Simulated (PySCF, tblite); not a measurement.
# C6H13GaN2: geometry, infrared bands and NMR shifts

Aim: predict the infrared bands and NMR shifts of C6H13GaN2 (`C=CCC#[N+][GaH2-][N](C)C`).

Programs: tblite 0.8.0 and PySCF 2.14.0, with density-fitted response routines of our own. Each step states its level of theory. These are calculated values for one molecule in the gas phase, unless marked as measured. Atoms are numbered from 0 throughout.

### Step 1. The molecule as given

22 atoms, charge 0, multiplicity 1; geometry from: force field or distance geometry start.

Bonds of the start (Å): C0–C1 1.33, C1–C2 1.51, C2–C3 1.48, C3–N4 1.15, N4–Ga5 1.87, Ga5–N6 1.93, N6–C7 1.46, N6–C8 1.46, C0–H9 1.07, C0–H10 1.10, C1–H11 1.08, C2–H12 1.11, C2–H13 1.11, Ga5–H14 1.62, Ga5–H15 1.62, C7–H16 1.11, C7–H17 1.12, C7–H18 1.11, C8–H19 1.12, C8–H20 1.10, C8–H21 1.11.

### Step 2. Optimising the geometry with GFN2-xTB

What the job is given:

```
{"job": {"kind": "relax", "xc": "GFN2-xTB", "basis": "xTB"}, "charge": 0, "multiplicity": 1}
C      2.283300    -1.877500    -1.097000
C      2.822900    -1.335700    -0.012200
C      2.143400    -1.373900     1.332300
C      0.938400    -0.514000     1.293500
N     -0.005500     0.144900     1.278900
Ga    -1.534300     1.219800     1.179800
N     -2.097600     1.373600    -0.661600
C     -2.403200     0.043800    -1.183500
C     -1.030700     1.990900    -1.451800
H      2.801800    -1.849300    -2.037400
H      1.290400    -2.339900    -1.057600
H      3.812400    -0.898600    -0.070800
H      2.817800    -0.989500     2.122700
H      1.849400    -2.412300     1.582700
H     -1.192200     2.692600     1.762600
H     -2.708800     0.554800     2.068000
H     -3.223500    -0.420300    -0.588200
H     -2.771500     0.114100    -2.235800
H     -1.518200    -0.623200    -1.154200
H     -0.808900     3.009900    -1.051200
H     -0.107400     1.391800    -1.427700
H     -1.368400     2.117200    -2.505300
```

Launch:

```console
$ OMP_NUM_THREADS=1 python probes_run.py task.json out
```

This one command runs all jobs of the session in turn.

The log of the run:

```text
step      E/eV     max force
  0    -719.02717    2.630
  1    -719.20097    2.504
  2    -719.30837    3.744
  3    -719.41719    1.031
  4    -719.45054    0.672
  5    -719.47686    0.401
  6    -719.50091    0.431
  7    -719.51901    0.302
  8    -719.53075    0.339
  9    -719.53990    0.320
 10    -719.54991    0.307
 11    -719.56137    0.398
 12    -719.57590    0.397
 13    -719.59223    0.316
 14    -719.60840    0.257
 15    -719.62358    0.271
 16    -719.63682    0.290
 17    -719.64781    0.224
 18    -719.65523    0.186
 19    -719.66040    0.159
 20    -719.66444    0.137
 21    -719.66723    0.116
 22    -719.66981    0.129
 23    -719.67333    0.156
 24    -719.67805    0.153
 25    -719.68347    0.173
 26    -719.68926    0.186
 27    -719.69597    0.181
 28    -719.70409    0.227
 29    -719.71208    0.204
 30    -719.71861    0.202
 31    -719.72362    0.178
 32    -719.72885    0.164
 33    -719.73426    0.218
 34    -719.74025    0.206
 35    -719.74469    0.127
 36    -719.74786    0.109
 37    -719.75082    0.107
 38    -719.75395    0.161
 39    -719.75711    0.165
 40    -719.76098    0.139
 41    -719.76563    0.119
 42    -719.76834    0.148
 43    -719.77196    0.145
 44    -719.77418    0.084
 45    -719.77560    0.083
 46    -719.77650    0.072
 47    -719.77760    0.095
 48    -719.77892    0.091
 49    -719.78001    0.062
 50    -719.78062    0.057
 51    -719.78103    0.051
 52    -719.78147    0.057
 53    -719.78190    0.044
 54    -719.78222    0.032
 55    -719.78244    0.034
 56    -719.78273    0.041
 57    -719.78312    0.046
 58    -719.78351    0.038
 59    -719.78380    0.032
 60    -719.78405    0.033
 61    -719.78439    0.054
 62    -719.78493    0.068
 63    -719.78564    0.064
 64    -719.78640    0.060
 65    -719.78709    0.058
 66    -719.78777    0.057
 67    -719.78845    0.077
 68    -719.78902    0.064
 69    -719.78943    0.065
 70    -719.78981    0.062
 71    -719.79024    0.050
 72    -719.79072    0.059
 73    -719.79111    0.043
 74    -719.79135    0.040
 75    -719.79157    0.038
 76    -719.79199    0.067
 77    -719.79259    0.091
 78    -719.79320    0.077
 79    -719.79358    0.035
 80    -719.79379    0.030
 81    -719.79399    0.052
 82    -719.79429    0.079
 83    -719.79473    0.084
 84    -719.79525    0.065
 85    -719.79579    0.073
 86    -719.79641    0.073
 87    -719.79728    0.124
 88    -719.79835    0.132
 89    -719.79924    0.080
 90    -719.79981    0.061
 91    -719.80025    0.082
 92    -719.80093    0.096
 93    -719.80219    0.100
 94    -719.80352    0.082
 95    -719.80511    0.098
 96    -719.80695    0.085
 97    -719.80814    0.106
 98    -719.80956    0.113
 99    -719.81098    0.082
100    -719.81268    0.081
101    -719.81347    0.095
102    -719.81498    0.073
103    -719.81572    0.064
104    -719.81621    0.060
105    -719.81648    0.088
106    -719.81675    0.105
107    -719.81699    0.054
108    -719.81726    0.080
109    -719.81750    0.047
110    -719.81770    0.043
111    -719.81783    0.045
112    -719.81794    0.046
113    -719.81802    0.019
114    -719.81808    0.017
115    -719.81813    0.022
116    -719.81821    0.028
117    -719.81829    0.026
118    -719.81836    0.015
119    -719.81840    0.014
120    -719.81843    0.015
121    -719.81846    0.014
122    -719.81848    0.010
```

Step by step: (not every step is listed)

```
step  energy from step 0 (eV)  largest force (eV/Å)
   0                   0.0000                2.6305
   1                  -0.1738                2.5045
   2                  -0.2812                3.7443
   3                  -0.3900                1.0308
   4                  -0.4234                0.6719
   5                  -0.4497                0.4009
   6                  -0.4737                0.4305
   7                  -0.4918                0.3023
   8                  -0.5036                0.3388
  18                  -0.6281                0.1855
  28                  -0.6769                0.2268
  38                  -0.7268                0.1607
  48                  -0.7518                0.0908
  58                  -0.7563                0.0381
  68                  -0.7619                0.0638
  78                  -0.7660                0.0768
  88                  -0.7712                0.1321
  98                  -0.7824                0.1130
 108                  -0.7901                0.0802
 117                  -0.7911                0.0264
 118                  -0.7912                0.0148
 119                  -0.7912                0.0140
 120                  -0.7913                0.0154
 121                  -0.7913                0.0136
 122                  -0.7913                0.0097
```

Distances of close pairs at the start and the end, largest changes first:

```
   bond  before (Å)  after (Å)  change (Å)
 N4–Ga5       1.871      2.062      +0.191
 Ga5–N6       1.932      1.844      -0.088
Ga5–H14       1.620      1.535      -0.085
Ga5–H15       1.616      1.534      -0.082
  C2–C3       1.481      1.432      -0.049
 C8–H19       1.117      1.093      -0.024
 C7–H16       1.115      1.094      -0.021
  N6–C8       1.464      1.445      -0.019
```

The final coordinates are the input of the step that follows.

### Step 3. Infrared spectrum with GFN2-xTB

What the job is given:

```
{"job": {"kind": "ir", "xc": "GFN2-xTB", "basis": "xTB"}, "charge": 0, "multiplicity": 1}
C      1.997371    -1.790605    -1.191388
C      2.165164    -0.968462    -0.175355
C      1.853145    -1.340008     1.255645
C      0.784720    -0.502904     1.710576
N     -0.077902     0.209278     1.986142
Ga    -1.595285     1.408850     1.271009
N     -1.453383     1.038600    -0.530112
C     -1.990735    -0.167486    -1.116020
C     -0.690025     1.824808    -1.471508
H      2.230871    -1.494854    -2.199434
H      1.627517    -2.794818    -1.062275
H      2.526149     0.040234    -0.317653
H      2.728941    -1.183085     1.894035
H      1.543037    -2.386030     1.325945
H     -1.030788     2.777654     1.676089
H     -2.756556     0.703639     1.983586
H     -2.577781    -0.693652    -0.357721
H     -2.641604     0.057800    -1.971094
H     -1.192984    -0.839084    -1.469354
H     -0.333727     2.726533    -0.966504
H      0.178781     1.270161    -1.857440
H     -1.305338     2.122816    -2.331060
```

The log of the run:

```text
mode    cm-1     km/mol
  1      17.5      0.15
  2      21.8      2.22
  3      34.6      0.22
  4      47.8      0.18
  5      63.9      0.24
  6      93.1      0.98
  7     174.6      8.43
  8     176.3      1.56
  9     205.0      5.15
 10     217.2     10.97
 11     250.8      0.64
 12     280.7      6.47
 13     296.7      6.70
 14     349.6      0.62
 15     408.8      1.12
 16     432.4    152.26
 17     468.2      7.27
 18     495.1      6.60
 19     499.6     22.86
 20     555.2    201.68
 21     638.4     32.64
 22     683.1    273.37
 23     874.1      9.09
 24     904.8     14.73
 25     930.3      8.48
 26     968.1     42.41
 27    1003.4     21.83
 28    1015.2     18.87
 29    1049.6      0.12
 30    1066.5     10.72
 31    1091.3      0.02
 32    1123.4      0.34
 33    1141.4      9.65
 34    1185.9     48.14
 35    1231.0     16.95
 36    1239.8      9.83
 37    1279.8     11.56
 38    1386.7     14.99
 39    1406.0      1.82
 40    1407.0      1.92
 41    1413.1      7.45
 42    1468.2      0.94
 43    1472.9      5.17
 44    1501.9      8.53
 45    1508.9      2.80
 46    1710.8     10.78
 47    1768.3     78.53
 48    1799.8    544.75
 49    2308.2    228.03
 50    2829.9     43.74
 51    2834.7    118.86
 52    2882.6     26.95
 53    2888.4    191.61
 54    2939.9      3.34
 55    2940.9     35.43
 56    2949.3     31.93
 57    2968.7      1.32
 58    3079.2     10.09
 59    3103.4     13.57
 60    3136.9     18.96
```

The strongest bands and the atoms that carry them (share of the mass-weighted mode):

```
cm⁻¹  km/mol               atoms
 432   152.3  H14 41 %, H15 37 %
 555   201.7  H15 64 %, H14 31 %
 683   273.4  H14 50 %, H15 47 %
1768    78.5  H14 59 %, H15 41 %
1800   544.8  H15 58 %, H14 40 %
2308   228.0    C3 61 %, N4 38 %
2835   118.9  H20 74 %, H21 13 %
2888   191.6  H17 55 %, H21 26 %
```

### Step 4. Nuclear shieldings: PBE0/pcSseg-1

The job, as its differences from that of step 3:

```diff
@@ -1,2 +1,2 @@
-{"job": {"kind": "ir", "xc": "GFN2-xTB", "basis": "xTB"}, "charge": 0, "multiplicity": 1}
+{"job": {"kind": "nmr", "xc": "PBE0", "basis": "pcSseg-1"}, "charge": 0, "multiplicity": 1}
 C      1.997371    -1.790605    -1.191388
```

Level: GIAO PBE0/pcSseg-1 NMR shielding, non-relativistic, gas phase.

The log of the run:

```text
coarse grid: 80872 points
cycle   1  E = -2269.7090373720  dE =  3.938e-01  |g| = 1.065e+00  |ddm| = 4.204e+00
cycle   2  E = -2269.4338721226  dE =  2.752e-01  |g| = 1.561e+00  |ddm| = 1.851e+00
cycle   3  E = -2269.8146741550  dE = -3.808e-01  |g| = 3.972e-01  |ddm| = 1.466e+00
cycle   4  E = -2269.8456128165  dE = -3.094e-02  |g| = 1.106e-01  |ddm| = 2.993e-01
cycle   5  E = -2269.8470898333  dE = -1.477e-03  |g| = 5.921e-02  |ddm| = 1.042e-01
cycle   6  E = -2269.8478366195  dE = -7.468e-04  |g| = 1.031e-02  |ddm| = 4.769e-02
cycle   7  E = -2269.8478565648  dE = -1.995e-05  |g| = 1.965e-03  |ddm| = 1.107e-02
cycle   8  E = -2269.8478576402  dE = -1.075e-06  |g| = 4.519e-04  |ddm| = 2.391e-03
final grid: 172360 points
cycle   9  E = -2269.8478451276  dE = -7.734e-08  |g| = 6.001e-04  |ddm| = 2.261e-03
cycle  10  E = -2269.8478449000  dE =  2.276e-07  |g| = 1.206e-03  |ddm| = 1.166e-03
cycle  11  E = -2269.8478452065  dE = -3.065e-07  |g| = 1.938e-04  |ddm| = 7.460e-04
cycle  12  E = -2269.8478452147  dE = -8.207e-09  |g| = 2.388e-05  |ddm| = 1.377e-04
cycle  13  E = -2269.8478452148  dE = -1.064e-10  |g| = 1.025e-05  |ddm| = 2.972e-05
converged SCF energy = -2269.8478452148

GIAO shielding tensors (ppm)
atom      isotropic    diamagn.    paramagn.     s11        s22        s33       span
  0 C       53.389     255.087    -201.698    -63.974     64.501    159.640    223.614
  1 C       49.452     259.429    -209.977    -73.481     63.642    158.195    231.675
  2 C      162.093     253.016     -90.923    147.960    162.858    175.462     27.502
  3 C       50.005     272.288    -222.283    -59.484    -49.931    259.430    318.914
  4 N        5.001     340.450    -335.448   -149.037   -141.560    305.600    454.637
  5 Ga    1459.744    2641.300   -1181.557   1292.444   1527.518   1559.269    266.825
  6 N      210.891     330.072    -119.182    152.935    225.793    253.944    101.010
  7 C      139.695     247.998    -108.303    115.215    121.826    182.044     66.830
  8 C      139.563     246.932    -107.369    114.983    121.841    181.864     66.881
  9 H       25.760      30.813      -5.054     22.351     25.561     29.367      7.016
 10 H       25.750      31.603      -5.853     21.583     26.061     29.605      8.022
 11 H       25.357      34.152      -8.795     22.937     25.578     27.556      4.619
 12 H       28.450      27.275       1.175     24.291     26.401     34.658     10.367
 13 H       28.574      30.594      -2.020     25.338     27.085     33.299      7.961
 14 H       27.691      30.685      -2.995     21.775     22.696     38.600     16.825
 15 H       27.739      30.616      -2.877     21.600     22.816     38.802     17.202
 16 H       28.226      32.721      -4.496     24.035     26.945     33.697      9.662
 17 H       28.966      30.395      -1.428     24.191     26.556     36.152     11.962
 18 H       29.119      35.123      -6.004     23.505     28.940     34.911     11.406
 19 H       28.207      31.970      -3.763     23.839     26.956     33.827      9.988
 20 H       29.032      34.388      -5.355     23.576     28.630     34.891     11.315
 21 H       28.950      29.837      -0.887     24.086     26.671     36.094     12.008
```

Wall time 2.5 min (1 thread of Arm Neoverse N1, shared host); peak memory 1.1 GiB.

The references, computed at this level on geometries of the same kind, shield at (ppm): 1H TMS 31.72, 13C TMS 186.9, 15N NH3 267.7. Their shielding less the atom's gives the shift. The references are single molecules in the gas phase, so shifts against H2O, NH3, PH3, H3PO4 or CFCl3 are not on the usual liquid scales and can be off by tens of ppm. Atoms listed in one row are averaged.

```
                       atoms                              environment  σ (ppm)  δ (ppm)
                          C1                                alkene CH     49.5    137.5
                          C3                    nitrilium-type carbon     50.0    136.9
                          C0                     terminal =CH2 carbon     53.4    133.5
                      C7, C8                methyl carbon bonded to N    139.6     47.3
                          C2                          allylic sp3 CH2    162.1     24.8
                         H11                 hydrogen on an alkene CH    25.36     6.36
                         H10       hydrogen on a terminal =CH2 carbon    25.75     5.97
                          H9       hydrogen on a terminal =CH2 carbon    25.76     5.96
                    H14, H15           hydrogen on a Ga bonded to 2 N    27.71     4.00
                    H12, H13           hydrogen on an allylic sp3 CH2    28.51     3.21
H16, H17, H18, H19, H20, H21  hydrogen on a methyl carbon bonded to N    28.75     2.97
                          N4         donor nitrogen of a Lewis adduct      5.0    262.7
                          N6               nitrogen bonded to 2 C, Ga    210.9     56.8
                         Ga5                    Ga bonded to 2 N, 2 H     1460        –
```

The run also stored atomic charges by several schemes (e):

```
 atoms  Mulliken    IAO  Hirshfeld  ESP fit
    C0     -0.12  -0.29      -0.07    -0.56
    C1     -0.24  -0.13      -0.02     0.06
    C2     -0.14  -0.30      -0.03    -0.20
    C3      0.28   0.24       0.17     0.33
    N4     -0.46  -0.16      -0.11    -0.28
   Ga5      0.68   0.45       0.30     0.43
    N6     -0.90  -0.48      -0.22    -0.09
C7, C8     -0.06  -0.28      -0.09    -0.43
```

Mayer bond orders: C0–C1 1.99, C1–C2 1.01, C2–C3 1.02, C3–N4 2.77, N4–Ga5 0.23, Ga5–N6 0.76, N6–C7 0.99, N6–C8 1.00.

Orbitals, density, ELF and potential are computed afterwards from the orbital file.

Frontier orbitals at PBE0/pcSseg-1, with the share of their density that lies nearest to each atom:

```
orbital  energy (eV)                              lies on
   HOMO        -5.14    N6 65 %; 4 H atoms about 6 % each
   LUMO        -1.16  C0, C1, C3 about 18 % each; N4 17 %
```

ELF in a plane through or near 6 of the atoms.

Ten even steps from ' ' (0.00) to '@' (0.98):
```
                                                        
                                                        
                          ..                            
                    ..--==**++::    ..::....            
          ....    ::++**##%%@@##....::----::..          
        ::++++--..==**##%%--##@@....::..----..          
        --##%%##++%%--++##++####..**++++..::..          
        ::++##==::%%##::####**::..==**--....            
          ::++==--++++====::  ..++========::..          
            --++####--        **%%##++@@%%##--          
        ....--==++****--      ++%%--==%%%%##--          
      ..--++**####@@%%**..      --++++==::..            
      ..--++++  **++**==                                
        ::--++++++##++::                                
          ::**@@@@@@**..                                
          ..**@@@@@@**                                  
            ..==##++..                                  
                                                        
                                                        
                                                        
```
The map spans 11.5 Å across and 10.0 Å up, centred on the molecule. Atoms in the plane (x, y in Å): C0 (-2.5, -1.4), C2 (-2.5, 1.1), C3 (-1.2, 1.7), N4 (-0.1, 2.2), Ga5 (1.9, 1.7), N6 (1.8, -0.1).

log10 of the density (e/Å³) in the same plane.

Ten even steps from '0' (-4.0) to '9' (2.3):
```
0000000000000000000000000000
0000000000011111111111100000
0000000011222332222222110000
0000111223344444334333221000
0001233334455665455544321000
0012344445566776566654321100
0012455666787766689754321100
0012456676666655578754321100
0012346676555444566554321000
0012345566543345677654321000
0012345566543345678654321000
0023455666543334566544320000
0023456686543334445443211000
0012345666543333444443221000
0012345565432223333333210000
0001234454432122222222110000
0000122333211001111111000000
0000001111100000000000000000
0000000000000000000000000000
0000000000000000000000000000
```
The map spans 11.5 Å across and 10.0 Å up, centred on the molecule. Atoms in the plane (x, y in Å): C0 (-2.5, -1.4), C2 (-2.5, 1.1), C3 (-1.2, 1.7), N4 (-0.1, 2.2), Ga5 (1.9, 1.7), N6 (1.8, -0.1).

On the surface of density 0.002 e/bohr³ the electrostatic potential runs from -1.23 V near N6 to 1.85 V near H13.

### Step 5. Outcome

| quantity | value |
| --- | --- |
| strongest single infrared mode (GFN2-xTB) | 1800 cm⁻¹, 545 km/mol |
| zero-point energy (GFN2-xTB) | 106.1 kcal/mol |
| 13C shifts against TMS (PBE0/pcSseg-1, means over atoms taken as alike) | 137.5, 136.9, 133.5, 47.3, 24.8 ppm |
| 1H shifts against TMS (PBE0/pcSseg-1, means over atoms taken as alike) | 6.36, 5.97, 5.96, 4.00, 3.21, 2.97 ppm |
| 15N shifts against NH3 (PBE0/pcSseg-1) | 262.7, 56.8 ppm |
| shieldings of Ga (PBE0/pcSseg-1) | Ga5 1459.7 ppm |
| surface potential, least and greatest | -1.23 V and 1.85 V |

The optimisation took 122 steps and gained 0.791 eV; among the close pairs (by a distance rule), N4–Ga5 changed most, from 1.871 to 2.062 Å. All 60 modes are real, so the xTB geometry is a minimum. The strongest single mode, at 1800 cm⁻¹, moves mainly H15 and H14. Unscaled tight-binding wavenumbers are off by several per cent, some by more. Its intensities can rank the bands wrongly. C1 (alkene CH) lies farthest downfield among carbon, at 137.5 ppm; an sp2 carbon of a C=C bond. The most deshielded hydrogen is H11 (hydrogen on an alkene CH), at 6.36 ppm: a vinylic proton, deshielded by the sp2 carbon and the C=C anisotropy. At PBE0/pcSseg-1: The largest span, 455 ppm, is at N4, where the paramagnetic term is -335 ppm. By nearest atom (PBE0/pcSseg-1), the HOMO sits on N6 65 %; 4 H atoms about 6 % each and the LUMO on C0, C1, C3 about 18 % each; N4 17 %. Spin-orbit coupling is left out, which matters for shieldings and couplings at and beside the heavy atoms.
